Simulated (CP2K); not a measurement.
# CH6FNSiTe (SMILES NC([TeH])[SiH2]F) at IPEA1-xTB

What is the energy difference between two shapes of CH6FNSiTe at IPEA1-xTB? 

Program for the calculation: CP2K 2026.2.

4 further runs of the same task are left out: 4 set aside as unsound or not needed.

## Step 1: The structure to begin with

CH6FNSiTe has 11 atoms, charge 0, and is taken as a singlet. SMILES: `NC([TeH])[SiH2]F`. Geometry: a rough force-field guess. This is one conformer, not always the lowest.

Bond lengths: N1–C2 1.402 Å, C2–Te3 2.141 Å, C2–Si4 1.911 Å, Si4–F5 1.725 Å, N1–H6 1.052 Å, N1–H7 1.080 Å, C2–H8 1.074 Å, Te3–H9 1.795 Å, Si4–H10 1.429 Å, Si4–H11 1.423 Å. Some angles: N1–C2–Te3 109.9°, N1–C2–Si4 109.2°, Te3–C2–Si4 107.5°, C2–Si4–F5 105.5°, N1–C2–H8 112.6°, Te3–C2–H8 107.2°, Si4–C2–H8 110.4°, C2–N1–H6 112.3°, C2–N1–H7 108.3°, C2–Te3–H9 89.7°.

## Step 2: Energy and gradient at IPEA1-xTB

gas.inp

```
&GLOBAL
  PROJECT_NAME gas
  RUN_TYPE ENERGY_FORCE
  PRINT_LEVEL MEDIUM
&END GLOBAL

&FORCE_EVAL
  METHOD QS
  &DFT
    &QS
      METHOD XTB
      EPS_DEFAULT 1.0E-10
      &XTB
        GFN_TYPE TBLITE
        &TBLITE
          METHOD IPEA1
        &END TBLITE
        CHECK_ATOMIC_CHARGES F
      &END XTB
    &END QS
    &POISSON
      PERIODIC NONE
      POISSON_SOLVER ANALYTIC
    &END POISSON
    &SCF
      SCF_GUESS ATOMIC
      EPS_SCF 1.0E-06
      MAX_SCF 150
      ADDED_MOS 8
      &DIAGONALIZATION
        ALGORITHM STANDARD
      &END DIAGONALIZATION
      &MIXING
        METHOD DIRECT_P_MIXING
        ALPHA 0.4
      &END MIXING
      &SMEAR ON
        METHOD FERMI_DIRAC
        ELECTRONIC_TEMPERATURE [K] 300
      &END SMEAR
    &END SCF
    &PRINT
      &MOMENTS
        PERIODIC F
        REFERENCE COM
        MAX_MOMENT 1
      &END MOMENTS
      &MO ON
        ENERGIES T
        OCCUPATION_NUMBERS T
        NDIGITS 6
        &EACH
          QS_SCF 0
        &END EACH
        ADD_LAST NUMERIC
      &END MO
      &HIRSHFELD OFF
      &END HIRSHFELD
    &END PRINT
  &END DFT
  &SUBSYS
    &CELL
      ABC 19.5 19.6 20.3
      PERIODIC NONE
    &END CELL
    &COORD
      UNIT bohr
      N     -2.1170602     1.7037771    -0.0576366
      C     -0.6954192    -0.3405286    -0.9603588
      Te     1.6527545     0.8622820    -4.0288961
      Si     1.4751202    -1.5293554     1.6708958
      F     -0.5126827    -2.5949719     4.0237938
      H     -3.5173472     1.1379931     1.2339912
      H     -3.2155580     2.4517307    -1.6057003
      H     -1.8593015    -1.8523095    -1.6540773
      H      3.0494510     3.2095109    -2.0178496
      H      2.9031862    -3.6479273     0.7936850
      H      2.9602560     0.4920847     2.6408923
    &END COORD
    &TOPOLOGY
      &CENTER_COORDINATES
      &END CENTER_COORDINATES
    &END TOPOLOGY
  &END SUBSYS
  &PRINT
    &FORCES ON
    &END FORCES
  &END PRINT
&END FORCE_EVAL
```

On the command line:

```console
$ OMP_NUM_THREADS=1 cp2k.psmp gas.inp > gas.out
```

What it wrote:

```text
CP2K| version string:                                       CP2K version 2026.2
[...]
 GLOBAL| Method name                                                        CP2K
[...]
 GLOBAL| Run type                                                   ENERGY_FORCE
[...]
                             - Atoms:                                         11
[...]
                             - Spherical basis functions:                     45
[...]
 Number of electrons:                                                         32
[...]
  *** SCF run converged in    18 steps ***
[...]
  Fermi energy:                                                -0.27072319086714
[...]
 TB_DIPOLE| Moment [Debye]         -0.12301855       0.67904605      -1.84013894
 TB_DIPOLE| Derivative [a.u.]       0.00000000       0.00000000       0.00000000
[...]
 ENERGY| Total FORCE_EVAL ( QS ) energy [hartree]            -20.667789627069375
 FORCES| Atomic forces [hartree/bohr]
 FORCES|   Atom     x               y               z               |f|
 FORCES|      1 -6.53000419E-02  4.56673188E-02 -1.76399335E-02   8.16135205E-02
 FORCES|      2  2.10528091E-02 -4.29089007E-02  3.14799731E-02   5.72309640E-02
 FORCES|      3  3.13613546E-02  4.31608528E-02  3.39435223E-02   6.32341401E-02
 FORCES|      4 -2.48211497E-02 -5.07944996E-03  9.45529403E-03   2.70424272E-02
 FORCES|      5  3.14372975E-02  1.74152596E-02 -3.35761511E-02   4.91828513E-02
 FORCES|      6  2.45458907E-02  4.91543925E-03 -1.34307335E-02   2.84085708E-02
 FORCES|      7  2.22457893E-02 -1.05115765E-02  3.53850887E-02   4.30984093E-02
 FORCES|      8 -1.30882642E-02 -1.30656565E-02 -1.98055336E-02   2.70974759E-02
 FORCES|      9 -2.20634977E-02 -3.78932272E-02 -3.42013668E-02   5.56096043E-02
 FORCES|     10 -2.40256696E-03  1.47274979E-03  5.69971774E-03   6.35830970E-03
 FORCES|     11 -2.96762066E-03 -3.17280935E-03  2.69012263E-03   5.10981911E-03
 FORCES| Sum    -2.89698820E-16  1.23599048E-16  2.18141477E-16
 FORCES| Total atomic force                                       3.83129006E-16
[...]
```

Run time: 0.48 s. Hardware: 1 thread of Arm Neoverse N1, shared host; peak memory 0.14 GiB.

## Step 3: The distorted shape

qs.inp

```
&GLOBAL
   PROJECT_NAME qs
   RUN_TYPE ENERGY_FORCE
   PRINT_LEVEL MEDIUM
&END GLOBAL

&FORCE_EVAL
   METHOD QS
   &DFT
      CHARGE 0
      MULTIPLICITY 1
      &QS
         METHOD XTB
         EPS_DEFAULT 1.0E-10
         &XTB
            GFN_TYPE TBLITE
            &TBLITE
               METHOD IPEA1
            &END TBLITE
            CHECK_ATOMIC_CHARGES F
         &END XTB
      &END QS
      &POISSON
         PERIODIC NONE
         POISSON_SOLVER ANALYTIC
      &END POISSON
      &SCF
         SCF_GUESS ATOMIC
         EPS_SCF 1.0E-06
         MAX_SCF 150
         ADDED_MOS 8
         &DIAGONALIZATION
            ALGORITHM STANDARD
         &END DIAGONALIZATION
         &MIXING
            METHOD DIRECT_P_MIXING
            ALPHA 0.4
         &END MIXING
         &SMEAR ON
            METHOD FERMI_DIRAC
            ELECTRONIC_TEMPERATURE [K] 300
         &END SMEAR
      &END SCF
      &PRINT
         &MOMENTS
            PERIODIC F
            REFERENCE COM
            MAX_MOMENT 1
         &END MOMENTS
         &MO ON
            ENERGIES T
            OCCUPATION_NUMBERS T
            NDIGITS 6
            &EACH
               QS_SCF 0
            &END EACH
            ADD_LAST NUMERIC
         &END MO
         &HIRSHFELD OFF
         &END HIRSHFELD
      &END PRINT
   &END DFT
   &SUBSYS
      &CELL
         ABC [angstrom] 19.4 19.6 20.2
         PERIODIC NONE
      &END CELL
      &COORD
         UNIT bohr
         N     -1.9954393     1.7573168     0.0280889
         C     -0.5702041    -0.3323990    -0.9075240
         Te     1.6798267     0.8433451    -3.9487415
         Si     1.5179773    -1.3491926     1.8217980
         F     -0.2924087    -2.5727903     4.0366515
         H     -3.3670687     1.0505158     1.1728321
         H     -3.0566018     2.3600790    -1.7598604
         H     -1.9355066    -1.9055223    -1.6820150
         H      3.0119173     3.1319848    -2.1129217
         H      2.9459092    -3.6630149     0.7179788
         H      3.0047817     0.5418109     2.6408469
      &END COORD
      &TOPOLOGY
         &CENTER_COORDINATES
         &END CENTER_COORDINATES
      &END TOPOLOGY
   &END SUBSYS
   &PRINT
      &FORCES ON
      &END FORCES
   &END PRINT
&END FORCE_EVAL
```

On the command line:

```console
$ OMP_NUM_THREADS=1 cp2k.psmp -i qs.inp -o qs.out
```

What it wrote:

```text
CP2K| version string:                                       CP2K version 2026.2
[...]
 GLOBAL| Method name                                                        CP2K
[...]
 GLOBAL| Run type                                                   ENERGY_FORCE
[...]
                             - Atoms:                                         11
[...]
                             - Spherical basis functions:                     45
[...]
 Number of electrons:                                                         32
[...]
  *** SCF run converged in    17 steps ***
[...]
  Fermi energy:                                                -0.26001543301201
[...]
 TB_DIPOLE| Moment [Debye]         -0.26881530       0.77705450      -1.47633225
 TB_DIPOLE| Derivative [a.u.]       0.00000000       0.00000000       0.00000000
[...]
 ENERGY| Total FORCE_EVAL ( QS ) energy [hartree]            -20.656655765720512
 FORCES| Atomic forces [hartree/bohr]
 FORCES|   Atom     x               y               z               |f|
 FORCES|      1 -4.82493379E-02  3.08528187E-02 -8.56758586E-02   1.03054586E-01
 FORCES|      2 -3.18926492E-02 -7.34756130E-02  2.54932454E-02   8.40577917E-02
 FORCES|      3  3.22372530E-02  3.46944442E-02  4.77244420E-03   4.75995921E-02
 FORCES|      4 -2.08847368E-02 -7.92116710E-02 -3.69891980E-02   8.98824890E-02
 FORCES|      5  1.76704637E-02  1.64153575E-02 -1.73488276E-02   2.97101172E-02
 FORCES|      6 -2.91200013E-03  4.12452124E-03  6.49489283E-03   8.22648485E-03
 FORCES|      7  3.01959392E-02 -6.77590823E-03  7.43812619E-02   8.05622728E-02
 FORCES|      8  3.02118973E-02  3.25824782E-02  9.19446918E-03   4.53752673E-02
 FORCES|      9 -1.32547891E-02 -2.33465620E-02 -2.03173593E-02   3.36681821E-02
 FORCES|     10 -1.64673287E-02  3.28569735E-02  2.19796686E-02   4.28235852E-02
 FORCES|     11  2.33452886E-02  3.12831610E-02  1.80152615E-02   4.29905607E-02
 FORCES| Sum    -6.59194921E-17  2.77555756E-17  1.38777878E-16
 FORCES| Total atomic force                                       1.56125113E-16
[...]
```

Wall time 0.48 s (1 thread of Arm Neoverse N1, shared host); peak memory 0.14 GiB.

## Step 4: What came out

At IPEA1-xTB:

| quantity | value |
| --- | --- |
| first shape: total energy | -20.66779 Eh |
| first shape: dipole moment (from atomic charges alone) | 1.97 D |
| first shape: HOMO energy | -10.15 eV |
| first shape: LUMO energy | -6.49 eV |
| first shape: HOMO–LUMO gap | 3.66 eV |
| first shape: largest force on an atom | 4.197 eV/Å |
| distorted shape: total energy | -20.65666 Eh |
| distorted shape: dipole moment (from atomic charges alone) | 1.69 D |
| distorted shape: HOMO energy | -10.11 eV |
| distorted shape: LUMO energy | -6.20 eV |
| distorted shape: HOMO–LUMO gap | 3.91 eV |
| distorted shape: largest force on an atom | 5.299 eV/Å |
| energy change with the atoms displaced | 0.303 eV |

With the atoms displaced the energy rises by 0.30 eV (29.2 kJ/mol). The first shape isn't relaxed at this level, so the change isn't measured from a minimum. The largest force (first shape) is 4.20 eV/Å: the shape isn't a stationary point for this species at this level. The dipole (first shape) comes from point charges on the atoms alone, without atomic dipoles, so it is partial. The dipole (distorted shape) comes from point charges on the atoms alone, without atomic dipoles, so it is partial.
